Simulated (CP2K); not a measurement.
**IPEA1-xTB run of CH3ClFSbSi (SMILES F[SiH]1[CH2][Sb]1[Cl])**

Aim: the energy difference between two shapes of CH3ClFSbSi at IPEA1-xTB, from 2 runs. 

Program for the calculation: CP2K 2026.2.

3 further runs of the same task are left out: 1 that didn't finish, 2 set aside as unsound or not needed.

## Step 1: Starting point

CH3ClFSbSi: 8 atoms, total charge 0, spin state singlet. SMILES: `F[SiH]1[CH2][Sb]1[Cl]`. Geometry: a GFN2-xTB relaxation, a rough one for these elements and not checked as a minimum.

Bond lengths: F1–Si2 1.624 Å, Si2–C3 1.864 Å, Si2–Sb4 2.561 Å, C3–Sb4 2.248 Å, Sb4–Cl5 2.378 Å, Si2–H6 1.445 Å, C3–H7 1.078 Å, C3–H8 1.080 Å. Some angles: F1–Si2–C3 108.9°, F1–Si2–Sb4 109.9°, C3–Si2–Sb4 58.6°, Si2–C3–Sb4 76.4°, Si2–Sb4–C3 45.0°, Si2–Sb4–Cl5 94.4°, C3–Sb4–Cl5 93.1°, F1–Si2–H6 105.2°, C3–Si2–H6 124.6°, Sb4–Si2–H6 140.6°.

## Step 2: A single-point energy at IPEA1-xTB

Input file run.inp:

```
&force_eval
    method QS
    &dft
        # Quickstep
        &qs
            method XTB
            eps_default 1.0E-10
            &xtb
                gfn_type TBLITE
                &tblite
                    method IPEA1
                &end tblite
                check_atomic_charges F
            &end xtb
        &end qs
        # isolated system
        &poisson
            periodic NONE
            poisson_solver ANALYTIC
        &end poisson
        &scf
            scf_guess ATOMIC
            eps_scf 1.0E-07
            max_scf 150
            added_mos 4
            &diagonalization
                algorithm STANDARD
            &end diagonalization
            &mixing
                method DIRECT_P_MIXING
                alpha 0.4
            &end mixing
            &smear ON
                method FERMI_DIRAC
                electronic_temperature [K] 300
            &end smear
        &end scf
        # extra output
        &print
            &moments
                periodic F
                reference COM
                max_moment 1
            &end moments
            &mo ON
                energies T
                occupation_numbers T
                ndigits 6
                &each
                    qs_scf 0
                &end each
                add_last NUMERIC
            &end mo
            &hirshfeld OFF
            &end hirshfeld
        &end print
    &end dft
    # atoms, cell and kinds
    &subsys
        # vacuum box
        &cell
            abc 10.9 11.4 12.4
            periodic NONE
        &end cell
        &coord
            F     -1.395900    -0.273060     1.932780
            Si    -0.397740     0.473930     0.891830
            C      0.476430    -0.812680    -0.135710
            Sb    -1.115590    -0.026940    -1.515070
            Cl     0.336090     1.591510    -2.477920
            H      0.268090     1.493020     1.669720
            H      1.471570    -0.590950    -0.487040
            H      0.357050    -1.854840     0.121400
        &end coord
        &topology
            &center_coordinates
            &end center_coordinates
        &end topology
    &end subsys
&end force_eval
&global
    project run
    run_type ENERGY
    print_level MEDIUM
&end global
```

Command:

```bash
$ OMP_NUM_THREADS=1 cp2k.psmp run.inp > run.out
```

Log (excerpt; [...] marks lines left out):

```text
CP2K| version string:                                       CP2K version 2026.2
[...]
 GLOBAL| Method name                                                        CP2K
[...]
 GLOBAL| Run type                                                         ENERGY
[...]
                             - Atoms:                                          8
[...]
                             - Spherical basis functions:                     43
[...]
 Number of electrons:                                                         30
[...]
  *** SCF run converged in    16 steps ***
[...]
  Fermi energy:                                                -0.29843696878674
[...]
 TB_DIPOLE| Moment [Debye]         -1.09225394      -1.05202698      -0.26255027
 TB_DIPOLE| Derivative [a.u.]       0.00000000       0.00000000       0.00000000
[...]
 ENERGY| Total FORCE_EVAL ( QS ) energy [hartree]            -18.351438329158459
[...]
```

Wall time 0.49 s (1 thread of Arm Neoverse N1, shared host); peak memory 0.14 GiB.

## Step 3: The distorted shape, same level

Input file molecule.inp:

```
&GLOBAL
    PROJECT_NAME molecule
    RUN_TYPE ENERGY
    PRINT_LEVEL MEDIUM
&END GLOBAL

&FORCE_EVAL
    METHOD QS
    &DFT
        &QS
            METHOD XTB
            EPS_DEFAULT 1.0E-10
            &XTB
                GFN_TYPE TBLITE
                &TBLITE
                    METHOD IPEA1
                &END TBLITE
                CHECK_ATOMIC_CHARGES F
            &END XTB
        &END QS
        &POISSON
            PERIODIC NONE
            POISSON_SOLVER ANALYTIC
        &END POISSON
        ! SCF settings
        &SCF
            SCF_GUESS ATOMIC
            EPS_SCF 1.0E-07
            MAX_SCF 150
            ADDED_MOS 4
            &DIAGONALIZATION
                ALGORITHM STANDARD
            &END DIAGONALIZATION
            &MIXING
                METHOD DIRECT_P_MIXING
                ALPHA 0.4
            &END MIXING
            &SMEAR ON
                METHOD FERMI_DIRAC
                ELECTRONIC_TEMPERATURE [K] 300
            &END SMEAR
        &END SCF
        ! extra output
        &PRINT
            &MOMENTS
                PERIODIC F
                REFERENCE COM
                MAX_MOMENT 1
            &END MOMENTS
            &MO ON
                ENERGIES T
                OCCUPATION_NUMBERS T
                NDIGITS 6
                &EACH
                    QS_SCF 0
                &END EACH
                ADD_LAST NUMERIC
            &END MO
            &HIRSHFELD OFF
            &END HIRSHFELD
        &END PRINT
    &END DFT
    &SUBSYS
        &CELL
            ABC 10.9 11.4 12.5
            PERIODIC NONE
        &END CELL
        &COORD
            F     -1.395217    -0.263292     2.005473
            Si    -0.359137     0.431469     0.847828
            C      0.472276    -0.877340    -0.169589
            Sb    -1.087839    -0.005968    -1.506207
            Cl     0.268246     1.561472    -2.534305
            H      0.300762     1.488021     1.674111
            H      1.482399    -0.585091    -0.472782
            H      0.315397    -1.834512     0.104672
        &END COORD
        &TOPOLOGY
            &CENTER_COORDINATES
            &END CENTER_COORDINATES
        &END TOPOLOGY
    &END SUBSYS
&END FORCE_EVAL
```

Command:

```bash
$ OMP_NUM_THREADS=1 cp2k.psmp -i molecule.inp > molecule.out 2>&1
```

Log (excerpt; [...] marks lines left out):

```text
CP2K| version string:                                       CP2K version 2026.2
[...]
 GLOBAL| Method name                                                        CP2K
[...]
 GLOBAL| Run type                                                         ENERGY
[...]
                             - Atoms:                                          8
[...]
                             - Spherical basis functions:                     43
[...]
 Number of electrons:                                                         30
[...]
  *** SCF run converged in    15 steps ***
[...]
  Fermi energy:                                                -0.29321549670747
[...]
 TB_DIPOLE| Moment [Debye]         -0.67744695      -0.81962514      -0.93617297
 TB_DIPOLE| Derivative [a.u.]       0.00000000       0.00000000       0.00000000
[...]
 ENERGY| Total FORCE_EVAL ( QS ) energy [hartree]            -18.334031271248215
[...]
```

Run time: 0.47 s. Hardware: 1 thread of Arm Neoverse N1, shared host; peak memory 0.14 GiB.

## Step 4: Outcome

Level: IPEA1-xTB.

```
                                                  quantity         value
                                 first shape: total energy  -18.35144 Eh
    first shape: dipole moment (from atomic charges alone)        1.54 D
                                  first shape: HOMO energy     -10.36 eV
                                  first shape: LUMO energy      -7.22 eV
                                first shape: HOMO–LUMO gap       3.14 eV
                             distorted shape: total energy  -18.33403 Eh
distorted shape: dipole moment (from atomic charges alone)        1.42 D
                              distorted shape: HOMO energy     -10.35 eV
                              distorted shape: LUMO energy      -7.08 eV
                            distorted shape: HOMO–LUMO gap       3.26 eV
                    energy change with the atoms displaced      0.474 eV
```

With the atoms displaced the energy rises by 0.47 eV (45.7 kJ/mol). The first shape isn't relaxed at this level, so the change isn't measured from a minimum. The dipole (first shape) comes from point charges on the atoms alone, without atomic dipoles, so it is partial. The dipole (distorted shape) comes from point charges on the atoms alone, without atomic dipoles, so it is partial.
